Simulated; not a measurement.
**MgSi: one candidate of a structure search**

Aim: relax a trial structure of MgSi and see where it ends.

Method: DFT PBE, scalar-relativistic, plane waves, PAW.

## Step 1: The system as given

The structure is tetragonal, space group P4/mmm (No. 123). The conventional cell has a = 2.856 Å, b = 2.856 Å, c = 11.424 Å, α = 90.00°, β = 90.00°, γ = 90.00°. Mg (site symmetry 4mm) is surrounded by 5 Mg at 2.86 Å and 1 Si at 2.86 Å. Si (site symmetry 4mm) is surrounded by 1 Mg at 2.86 Å and 5 Si at 2.86 Å.

Coordinates:

```cif
data_structure
_symmetry_space_group_name_H-M 'P 1'
_symmetry_Int_Tables_number 1
_cell_length_a 2.8559
_cell_length_b 2.8559
_cell_length_c 11.4237
_cell_angle_alpha 90.000
_cell_angle_beta 90.000
_cell_angle_gamma 90.000
_cell_volume 93.18
loop_
_atom_site_label
_atom_site_type_symbol
_atom_site_fract_x
_atom_site_fract_y
_atom_site_fract_z
_atom_site_occupancy
Mg1 Mg 0.00000 0.00000 0.37500 1
Mg2 Mg 0.00000 0.00000 0.62500 1
Si1 Si 0.00000 0.00000 0.87500 1
Si2 Si 0.00000 0.00000 0.12500 1
```

Recipe of the guess: ordered superstructure of sc (P4/mmm, No. 123). The dimensions are guesses.

## Step 2: A first look at the guess

Contents of input.yaml:

```yaml
crystal:
  lattice:
    - [2.85593536, 0.0, 0.0]
    - [0.0, 2.85593536, 0.0]
    - [0.0, 0.0, 11.42374143]
  atoms:
    - { symbol: Mg, position: [0.0, 0.0, 0.375] }
    - { symbol: Mg, position: [0.0, 0.0, 0.625] }
    - { symbol: Si, position: [0.0, 0.0, 0.875] }
    - { symbol: Si, position: [0.0, 0.0, 0.125] }
basis:
  ecutwfc: 420
kpoints:
  mp_grid: { grid: [6, 6, 2] }
hamiltonian:
  xc: pbe
scf:
  occupations: { method: gaussian, width: 0.1 }
  lower_state_search: "off"
output:
  forces: true
  stress: true
  eigenvalues: true
```

Launch:

```sh
dft run input.yaml --threads 1 --pin off --max-ram 2048MiB --backend cpu --events-out ev --progress --plain --runs-dir out
```

What it wrote, cut to the lines that bear on the results:

```text
[...]
SCF converged after 7 iterations
Free energy (F): -5116.809516 eV
[...]
E sigma→0 (E₀):  -5116.802694 eV
Entropy (-TS):   -0.013645 eV (-3.411 meV/atom)
Fermi energy:    5.095064 eV
[...]
--- Forces (eV/Å), atoms counted from 1 ---
  atom   1  Mg     0.00000000     0.00000000    -0.58889347
  atom   2  Mg     0.00000000     0.00000000     0.58889347
  atom   3  Si     0.00000000     0.00000000     0.52846312
  atom   4  Si     0.00000000     0.00000000    -0.52846312
[...]
--- Stress (GPa, compression-positive) ---
       -4.751202       0.000000       0.000000
        0.000000      -4.751202       0.000000
        0.000000       0.000000      -6.187771
  P = ⅓ Tr σ = -5.2301 GPa (-52.301 kbar)
--- Band table (eV; the first three rows and the last of 20) ---
  k-point 0: bands = ["-71.0569", "-71.0546", "-37.8046", "-37.7952", "-37.7952", "-37.7929", "-37.7929", "-37.7764", "-4.8839", "-3.6079", "-1.1908", "1.2182", "1.5862", "6.2292", "6.7105", "11.1242", "11.1242", "12.0609"]
[...]
```

It took 2.6 s on 1 thread of Arm Neoverse V2, shared host; peak memory 0.31 GiB.

From the probe: pressure -5.2 GPa, largest force 0.59 eV/Å, gap on this mesh none (metal). A guess like this is first relaxed loosely on the coarse mesh.

## Step 3: A loose first relaxation

Changes to input.yaml since step 2:

```diff
@@ -23 +23,6 @@
   eigenvalues: true
+relax:
+  adjacent_minimum: "off"
+  f_tol: 0.04
+  max_steps: 70
+  cell: { stress_tol: 0.4 }
```

Launch:

```sh
dft run input.yaml --threads 1 --pin off --max-ram 2048MiB --backend cpu --events-out ev --progress --plain --runs-dir out
```

What it wrote:

```text
Warning: RAYON_NUM_THREADS=1 ignored (pool sized by the plan → 1); use --threads N
Engine: dft, aarch64-unknown-linux-gnu
Pseudopotentials: kind: paw
Pseudopotential: Mg, paw, valence charge 10, recommended cutoff 420 eV (normal), Mg.paw
Pseudopotential: Si, paw, valence charge 4, recommended cutoff 420 eV (normal), Si.paw
Functional definition: PBE
  parameter kappa = 0.804
  parameter beta = 0.06672455060314922
  exchange = pbe_x(kappa = kappa, mu = beta*pi^2/3)
  correlation = pbe_c(beta = beta)
Crystal: 4 atoms, lattice volume = 93.176 Å³
Basis set: ecut = 420 eV, 1819 PW (Γ), exchange–correlation on 40×40×160 points (8 copies of the dense FFT grid, shifted against one another)
Bands: 18, of which v1, the nominal top of the filled ones, is band 14 counted from 1 (13 counted from 0)
Symmetry: 16 space group operations
Space group: P4/mmm (ITA 123), of the structure as read, at distance tolerance 4.5e-5 Å
k-points: 20 of 72
Non-local potential: Mg, projectors of the file, l = 0: 3, l = 1: 2, l = 2: 1
Non-local potential: Si, projectors of the file, l = 0: 2, l = 1: 2, l = 2: 2
PAW form: soft (Blöchl's): semilocal exchange-correlation on the pseudo side does not see the compensation charge
PAW one-centre angular grid: Mg, 110 points (default); XC on 64 Gauss nodes
PAW one-centre angular grid: Si, 110 points (default); XC on 64 Gauss nodes
Initial density: superposition of atomic densities (neutral atoms: chi_scale 0, normalization atom), corrected by the library's trained network
Initial wavefunctions: pseudopotential atomic-orbital guess
Functional: x = pbe(κ = 0.804, μ = 0.2195149727645171), c = pbe(β = 0.06672455060314922)
SCF iter   1: F=—  HF=-5116.817641 eV  |F-HF|=—  |Δ(HF+E_count)|=         —  Δρ=2.92e-3  dr2=3.90e-2  ethr=1.77e-3  ⟨swp⟩=5.5  Hψ=1793  notcnv=0
preconditioner: auto → Kerker (q_TF=auto, 2.233 Å⁻¹)  [metal: Δε(μ)=0.020 eV  Ē_g=5.807 eV  σ=0.100 eV  W_gap=0.11  n_scr=12 (ndim 8)  ℏωp=13.3 eV  f_vac=0.000  D(μ)=2.57/eV (n_scr^D=12)]
SCF iter   2: F=—  HF=-5116.813326 eV  |F-HF|=—  |Δ(HF+E_count)|=   4.31e-3  Δρ=2.01e-3  dr2=2.07e-2  ethr=1.39e-4  ⟨swp⟩=1.0  Hψ=520  notcnv=0
SCF iter   3: F=—  HF=-5116.809652 eV  |F-HF|=—  |Δ(HF+E_count)|=   3.67e-3  Δρ=5.37e-4  dr2=1.01e-3  ethr=7.39e-5  ⟨swp⟩=1.8  Hψ=402  notcnv=0  defer=1
SCF iter   4: F=—  HF=-5116.809510 eV  |F-HF|=—  |Δ(HF+E_count)|=   1.41e-4  Δρ=1.98e-4  dr2=1.35e-4  ethr=3.61e-6  ⟨swp⟩=2.8  Hψ=652  notcnv=0  defer=1
SCF iter   5: F=—  HF=-5116.809496 eV  |F-HF|=—  |Δ(HF+E_count)|=   1.47e-5  Δρ=9.40e-5  dr2=1.27e-5  ethr=4.81e-7  ⟨swp⟩=1.4  Hψ=365  notcnv=0  defer=1
SCF iter   6: F=—  HF=-5116.809516 eV  |F-HF|=—  |Δ(HF+E_count)|=   2.04e-5  Δρ=1.91e-5  dr2=3.95e-7  ethr=4.54e-8  ⟨swp⟩=2.0  Hψ=595  notcnv=0  defer=1
SCF iter   7: F=-5116.809516 eV  HF=-5116.809516 eV  |F-HF|=8.38e-9  |Δ(HF+E_count)|=   1.39e-8  Δρ=4.22e-6  dr2=3.29e-8  ethr=3.57e-10  ⟨swp⟩=6.9  Hψ=1555  notcnv=0
SCF 1 converged in 7 iterations: F = -5116.809516 eV  dr2 = 3.29e-8
relax step   1: F+E_penalty+E_count = -5116.80951615 eV  Δ(F+E_penalty+E_count) = +0.000e0 eV  max|allowed force component| = 5.889e-1 eV/Å  Δτ_max = 0.0000 Å  P = -5.230 GPa  Ω = 93.176 Å³  (7 SCF iters, dr2 threshold 1.00e-7 eV, accepted)
Crystal: 4 atoms, lattice volume = 82.122 Å³
Basis set: ecut = 420 eV, 1649 PW (Γ), exchange–correlation on 40×40×160 points (8 copies of the dense FFT grid, shifted against one another)
Initial density: handed on by an earlier stage of this run
Initial wavefunctions: those handed on with the density
iter 1 solved again at ethr=3.05e-4 eV; its pass at ethr=3.10e-3 eV (dr2=8.54e-2 eV) is discarded
SCF iter   1: F=—  HF=-5117.250800 eV  |F-HF|=—  |Δ(HF+E_count)|=         —  Δρ=9.52e-3  dr2=8.71e-2  ethr=3.05e-4  ⟨swp⟩=1.0  Hψ=2279  notcnv=0
preconditioner: auto → none  [metal: Δε(μ)=0.041 eV  Ē_g=6.339 eV  σ=0.100 eV  W_gap=0.22  n_scr=6 (ndim 8)  ℏωp=14.2 eV  f_vac=0.000  D(μ)=3.41/eV (n_scr^D=28)]
SCF iter   2: F=—  HF=-5117.233087 eV  |F-HF|=—  |Δ(HF+E_count)|=   1.77e-2  Δρ=4.27e-3  dr2=3.03e-2  ethr=3.05e-4  ⟨swp⟩=2.0  Hψ=490  notcnv=0
SCF iter   3: F=—  HF=-5117.231387 eV  |F-HF|=—  |Δ(HF+E_count)|=   1.70e-3  Δρ=1.82e-3  dr2=1.61e-2  ethr=1.08e-4  ⟨swp⟩=1.8  Hψ=419  notcnv=0
SCF iter   4: F=—  HF=-5117.230059 eV  |F-HF|=—  |Δ(HF+E_count)|=   1.33e-3  Δρ=5.47e-4  dr2=1.20e-3  ethr=5.74e-5  ⟨swp⟩=1.1  Hψ=485  notcnv=0  defer=1
SCF iter   5: F=—  HF=-5117.229994 eV  |F-HF|=—  |Δ(HF+E_count)|=   6.47e-5  Δρ=2.08e-4  dr2=9.38e-5  ethr=4.28e-6  ⟨swp⟩=1.6  Hψ=387  notcnv=0  defer=1
SCF iter   6: F=—  HF=-5117.229935 eV  |F-HF|=—  |Δ(HF+E_count)|=   5.93e-5  Δρ=7.43e-5  dr2=2.80e-6  ethr=3.35e-7  ⟨swp⟩=2.0  Hψ=442  notcnv=0  defer=1
SCF iter   7: F=-5117.229936 eV  HF=-5117.229936 eV  |F-HF|=1.74e-8  |Δ(HF+E_count)|=   1.48e-6  Δρ=9.25e-6  dr2=4.62e-8  ethr=1.43e-9  ⟨swp⟩=6.7  Hψ=1707  notcnv=0
SCF 2 converged in 7 iterations: F = -5117.229936 eV  dr2 = 4.62e-8
relax step   2: F+E_penalty+E_count = -5117.22993608 eV  Δ(F+E_penalty+E_count) = -4.204e-1 eV  max|allowed force component| = 1.905e-1 eV/Å  Δτ_max = 0.1800 Å  P = +0.774 GPa  Ω = 82.122 Å³  energy of the carried Pulay correction = +7.428e-4 eV  (7 SCF iters, dr2 threshold 4.00e-7 eV, accepted)
Crystal: 4 atoms, lattice volume = 83.486 Å³
Basis set: ecut = 420 eV, 1665 PW (Γ), exchange–correlation on 40×40×160 points (8 copies of the dense FFT grid, shifted against one another)
iter 1 solved again at ethr=1.50e-5 eV; its pass at ethr=3.10e-3 eV (dr2=4.21e-3 eV) is discarded
SCF iter   1: F=—  HF=-5117.232872 eV  |F-HF|=—  |Δ(HF+E_count)|=         —  Δρ=1.62e-3  dr2=4.18e-3  ethr=1.50e-5  ⟨swp⟩=1.4  Hψ=2178  notcnv=0
preconditioner: auto → none  [insulator: Δε(μ)=0.101 eV  Ē_g=6.266 eV  σ=0.100 eV  W_gap=0.51  n_scr=10 (ndim 8)  ℏωp=14.1 eV  f_vac=0.000  D(μ)=2.44/eV (n_scr^D=10)  ε∞_Penn≈6.0]
SCF iter   2: F=—  HF=-5117.232170 eV  |F-HF|=—  |Δ(HF+E_count)|=   7.02e-4  Δρ=7.68e-4  dr2=2.25e-3  ethr=1.49e-5  ⟨swp⟩=2.0  Hψ=447  notcnv=0
SCF iter   3: F=—  HF=-5117.231935 eV  |F-HF|=—  |Δ(HF+E_count)|=   2.35e-4  Δρ=4.07e-4  dr2=4.63e-4  ethr=8.03e-6  ⟨swp⟩=1.4  Hψ=373  notcnv=0
SCF iter   4: F=—  HF=-5117.231914 eV  |F-HF|=—  |Δ(HF+E_count)|=   2.09e-5  Δρ=2.35e-4  dr2=1.58e-4  ethr=1.65e-6  ⟨swp⟩=1.7  Hψ=410  notcnv=0
SCF iter   5: F=—  HF=-5117.231821 eV  |F-HF|=—  |Δ(HF+E_count)|=   9.31e-5  Δρ=9.06e-5  dr2=1.51e-5  ethr=5.63e-7  ⟨swp⟩=1.7  Hψ=404  notcnv=0
SCF iter   6: F=-5117.231819 eV  HF=-5117.231819 eV  |F-HF|=1.26e-7  |Δ(HF+E_count)|=   1.66e-6  Δρ=2.04e-5  dr2=3.75e-7  ethr=1.43e-9  ⟨swp⟩=5.0  Hψ=1735  notcnv=0
SCF 3 converged in 6 iterations: F = -5117.231819 eV  dr2 = 3.75e-7
relax step   3: F+E_penalty+E_count = -5117.23181892 eV  Δ(F+E_penalty+E_count) = -1.883e-3 eV  max|allowed force component| = 1.547e-1 eV/Å  Δτ_max = 0.0306 Å  P = -0.516 GPa  Ω = 83.486 Å³  energy of the carried Pulay correction = +6.461e-4 eV  (6 SCF iters, dr2 threshold 4.00e-7 eV, accepted)
Crystal: 4 atoms, lattice volume = 82.942 Å³
iter 1 solved again at ethr=3.24e-6 eV; its pass at ethr=3.10e-3 eV (dr2=9.07e-4 eV) is discarded
SCF iter   1: F=—  HF=-5117.236664 eV  |F-HF|=—  |Δ(HF+E_count)|=         —  Δρ=9.25e-4  dr2=1.09e-3  ethr=3.24e-6  ⟨swp⟩=2.1  Hψ=2111  notcnv=0
preconditioner: auto → none  [insulator: Δε(μ)=0.119 eV  Ē_g=6.297 eV  σ=0.100 eV  W_gap=0.60  n_scr=10 (ndim 8)  ℏωp=14.1 eV  f_vac=0.000  D(μ)=2.57/eV (n_scr^D=20)  ε∞_Penn≈6.0]
SCF iter   2: F=—  HF=-5117.236434 eV  |F-HF|=—  |Δ(HF+E_count)|=   2.30e-4  Δρ=3.87e-4  dr2=2.62e-4  ethr=3.24e-6  ⟨swp⟩=2.0  Hψ=467  notcnv=0
SCF iter   3: F=—  HF=-5117.236336 eV  |F-HF|=—  |Δ(HF+E_count)|=   9.76e-5  Δρ=1.87e-4  dr2=1.98e-4  ethr=9.34e-7  ⟨swp⟩=2.0  Hψ=447  notcnv=0
SCF iter   4: F=—  HF=-5117.236315 eV  |F-HF|=—  |Δ(HF+E_count)|=   2.13e-5  Δρ=4.36e-5  dr2=8.35e-6  ethr=7.07e-7  ⟨swp⟩=1.8  Hψ=398  notcnv=0
SCF iter   5: F=—  HF=-5117.236314 eV  |F-HF|=—  |Δ(HF+E_count)|=   1.26e-6  Δρ=2.20e-5  dr2=4.30e-7  ethr=2.98e-8  ⟨swp⟩=1.6  Hψ=382  notcnv=0
SCF iter   6: F=-5117.236314 eV  HF=-5117.236314 eV  |F-HF|=3.73e-9  |Δ(HF+E_count)|=   2.29e-8  Δρ=4.87e-6  dr2=1.90e-8  ethr=1.43e-9  ⟨swp⟩=5.0  Hψ=1421  notcnv=0
SCF 4 converged in 6 iterations: F = -5117.236314 eV  dr2 = 1.90e-8
relax step   4: F+E_penalty+E_count = -5117.23631381 eV  Δ(F+E_penalty+E_count) = -4.495e-3 eV  max|allowed force component| = 2.556e-2 eV/Å  Δτ_max = 0.0125 Å  P = +0.039 GPa  Ω = 82.942 Å³  energy of the carried Pulay correction = +6.845e-4 eV  (6 SCF iters, dr2 threshold 4.00e-7 eV, accepted)
Basis set: ecut = 420 eV, 1665 PW (Γ), exchange–correlation on 40×40×150 points (8 copies of the dense FFT grid, shifted against one another)
Initial wavefunctions: pseudopotential atomic-orbital guess (no wavefunctions were taken with the density)
iter 1 solved again at ethr=1.34e-7 eV; its pass at ethr=3.10e-3 eV (dr2=3.74e-5 eV) is discarded
SCF iter   1: F=—  HF=-5117.235879 eV  |F-HF|=—  |Δ(HF+E_count)|=         —  Δρ=3.81e-5  dr2=1.39e-7  ethr=1.34e-7  ⟨swp⟩=3.0  Hψ=2728  notcnv=0
preconditioner: auto → none  [insulator: Δε(μ)=0.124 eV  Ē_g=6.295 eV  σ=0.100 eV  W_gap=0.62  n_scr=10 (ndim 8)  ℏωp=14.1 eV  f_vac=0.000  D(μ)=2.54/eV (n_scr^D=20)  ε∞_Penn≈6.0]
SCF iter   2: F=—  HF=-5117.235900 eV  |F-HF|=—  |Δ(HF+E_count)|=   2.12e-5  Δρ=1.85e-5  dr2=3.35e-8  ethr=4.97e-10  ⟨swp⟩=2.0  Hψ=643  notcnv=0
SCF iter   3: F=—  HF=-5117.235901 eV  |F-HF|=—  |Δ(HF+E_count)|=   3.47e-7  Δρ=3.10e-6  dr2=1.05e-8  ethr=1.19e-10  ⟨swp⟩=2.0  Hψ=623  notcnv=0
iter 4 did not close the SCF: its close was put off for the readings that it lacked (scf_convergence_deferred on its scf_iter line)
SCF iter   4: F=-5117.235901 eV  HF=-5117.235901 eV  |F-HF|=1.52e-9  |Δ(HF+E_count)|=   3.65e-9  Δρ=1.40e-6  dr2=8.63e-10  ethr=3.76e-11  ⟨swp⟩=2.0  Hψ=451  notcnv=0
iter 5 did not close the SCF: its close was put off for the readings that it lacked (scf_convergence_deferred on its scf_iter line)
SCF iter   5: F=-5117.235901 eV  HF=-5117.235901 eV  |F-HF|=1.74e-10  |Δ(HF+E_count)|=   1.75e-9  Δρ=4.09e-7  dr2=2.87e-11  ethr=3.08e-12  ⟨swp⟩=2.2  Hψ=499  notcnv=0
SCF iter   6: F=-5117.235901 eV  HF=-5117.235901 eV  |F-HF|=3.64e-12  |Δ(HF+E_count)|=  1.79e-10  Δρ=7.33e-8  dr2=9.45e-12  ethr=1.00e-12  ⟨swp⟩=2.0  Hψ=1003  notcnv=0
SCF 5 converged in 6 iterations: F = -5117.235901 eV  dr2 = 9.45e-12
relax step   5: F+E_penalty+E_count = -5117.23590076 eV  Δ(F+E_penalty+E_count) = +4.130e-4 eV  max|allowed force component| = 2.558e-2 eV/Å  Δτ_max = 0.0000 Å  P = +0.033 GPa  Ω = 82.942 Å³  stress off target by 2.59e-1 GPa  SCF on the basis re-selected at this cell (its energy is not comparable with the rows above)  (6 SCF iters)
basis re-selected at this cell: Δ(F+E_penalty+E_count) = +4.130e-4 eV, ΔP = -0.006 GPa vs the last step (what re-selecting the basis moved, of the pressure what is left beyond the Pulay correction that the steps carried, after the strain that the cell walked since its last selection, with what the two solves' SCF thresholds leave and, on support functions, any second-order correction that the steps lacked; it is no measure of the basis error at this ecutwfc). The dense FFT grid was sized anew with the basis: this SCF ran on 20×20×75 points, the steps before it on 20×20×80, so part of this shift can come from that change (see relax.cell in the input reference). This SCF's stress stands 2.59e-1 GPa from its target on what of the cell is left free (relax.cell.stress_tol is 4.00e-1 GPa) and its largest allowed force component is 2.56e-2 eV/Å (relax.f_tol is 4.00e-2 eV/Å): within both
SCF converged after 6 iterations
Free energy (F): -5117.235901 eV
Harris-Foulkes:  -5117.235901 eV  (|F-HF|=3.64e-12)
Internal energy: -5117.223202 eV  (E = F + TS)
E sigma→0 (E₀):  -5117.229551 eV
Entropy (-TS):   -0.012699 eV (-3.175 meV/atom)
Fermi energy:    6.150581 eV
--- Per-component energies (eV) ---
  E_band       = -692.453302
  E_kinetic    = 226.327304
  E_local      = -3927.115022  (includes V_loc(G=0)·N_el)
  E_nonlocal   = 243.166195
  E_hartree    = 1495.013448
  E_xc         = -166.050388
  E_vxc        = -165.257285  (∫ρ·V_xc dr)
  E_paw        = -1609.082674  (= ΣΔE_a)
  E_vpaw       = -59.601498  (= ΣTr[D̂ρ^β])
  E_aug_tail   = 0.000009  (compensation charges beyond the density's cutoff)
  E_ewald      = -1379.482075
  E_smearing   = -0.012699  (= −TS)
  E_closure    = 0.000000  (closes the sum)
  Σ components = -5117.235901   (vs F -5117.235901, Δ=0.00e0)
--- Forces (eV/Å), atoms counted from 1 ---
  atom   1  Mg     0.00000000     0.00000000    -0.02557581
  atom   2  Mg     0.00000000     0.00000000     0.02557581
  atom   3  Si     0.00000000     0.00000000     0.01287414
  atom   4  Si     0.00000000     0.00000000    -0.01287414
  max |Σ_I F_I| component: 1.73e-18 eV/Å
--- Stress (GPa, compression-positive) ---
        0.178516      -0.000000       0.000000
       -0.000000       0.178516       0.000000
        0.000000       0.000000      -0.259195
  P = ⅓ Tr σ = 0.0326 GPa (0.326 kbar)
--- Band table (eV; the first three rows and the last of 20) ---
  k-point 0: bands = ["-69.8832", "-69.8822", "-36.6247", "-36.6098", "-36.6098", "-36.6091", "-36.6087", "-36.6087", "-5.0062", "-2.7559", "-0.3674", "2.2463", "2.2478", "7.8949", "7.9733", "12.2206", "12.2206", "13.4990"]
  k-point 1: bands = ["-69.8832", "-69.8822", "-36.6247", "-36.6098", "-36.6098", "-36.6091", "-36.6087", "-36.6087", "-5.0034", "-2.7948", "0.2519", "0.5540", "4.4047", "5.2388", "11.0621", "11.7302", "12.2209", "12.2209"]
  k-point 2: bands = ["-69.8815", "-69.8804", "-36.6295", "-36.6282", "-36.6226", "-36.6082", "-36.6072", "-36.6071", "-4.5115", "-2.2508", "0.1654", "2.7128", "2.7836", "7.8627", "8.2496", "8.4911", "10.0555", "12.5817"]
  k-point 19: bands = ["-69.8692", "-69.8682", "-36.6789", "-36.6789", "-36.6773", "-36.6773", "-36.6085", "-36.5945", "1.8751", "4.0382", "4.0382", "4.8448", "5.8601", "5.8601", "7.1963", "8.6554", "8.9036", "8.9036"]
--- Relaxed structure (4 steps of the walk, 4 accepted, 1 SCFs on fresh bases) ---
  F+E_penalty+E_count = -5117.23590076 eV   max|allowed force component| = 2.558e-2 eV/Å   (the final SCF, on the basis selected at the relaxed cell)
  cell:  # Å, volume = 82.9418 Å³
    - [2.7654303762029104, -1.1374310991864258e-34, 0.0]
    - [-1.1374310991864258e-34, 2.7654303762029104, 0.0]
    - [0.0, 0.0, 10.845460257428233]
  atoms:
    - { symbol: Mg, position: [-8.043058733543795e-87, -1.0536882522807013e-36, 0.3604482924313126] }
    - { symbol: Mg, position: [1.608611746708759e-86, 3.1610647568421044e-36, 0.6395517075686873] }
    - { symbol: Si, position: [-8.043058733543795e-87, -1.0536882522807013e-36, 0.8882335340759622] }
    - { symbol: Si, position: [-8.043058733543795e-87, -1.0536882522807013e-36, 0.1117664659240375] }
```

Run time: 8.9 s. Hardware: 1 thread of Arm Neoverse V2, shared host; peak memory 0.33 GiB.

Step by step:

```csv
step,E - E(step 1) (eV/cell),largest force component (eV/Å),pressure (GPa),volume (Å³)
1,0.0000,0.5889,-5.23,93.18
2,-0.4204,0.1905,0.77,82.12
3,-0.4223,0.1547,-0.52,83.49
4,-0.4268,0.0256,0.04,82.94
5,-0.4264,0.0256,0.03,82.94
```

Step 1 is the start. Step 5 repeats the geometry before it on a plane-wave basis chosen anew for that cell, so its energy need not be comparable with the rows above.

|  | before | after | change |
| --- | --- | --- | --- |
| a (Å) | 2.856 | 2.765 | -3.2 % |
| b (Å) | 2.856 | 2.765 | -3.2 % |
| c (Å) | 11.424 | 10.845 | -5.1 % |
| volume (Å³/atom) | 23.29 | 20.74 | -11.0 % |
| shortest distance (Å) | 2.856 | 2.424 | -15.1 % |
| space group (0.01 Å) | P4/mmm | P4/mmm | same |

Forces and stress were held to the start's 16 operations: a distortion of lower symmetry was not tested.

(Part 1 of 2 ends here.)
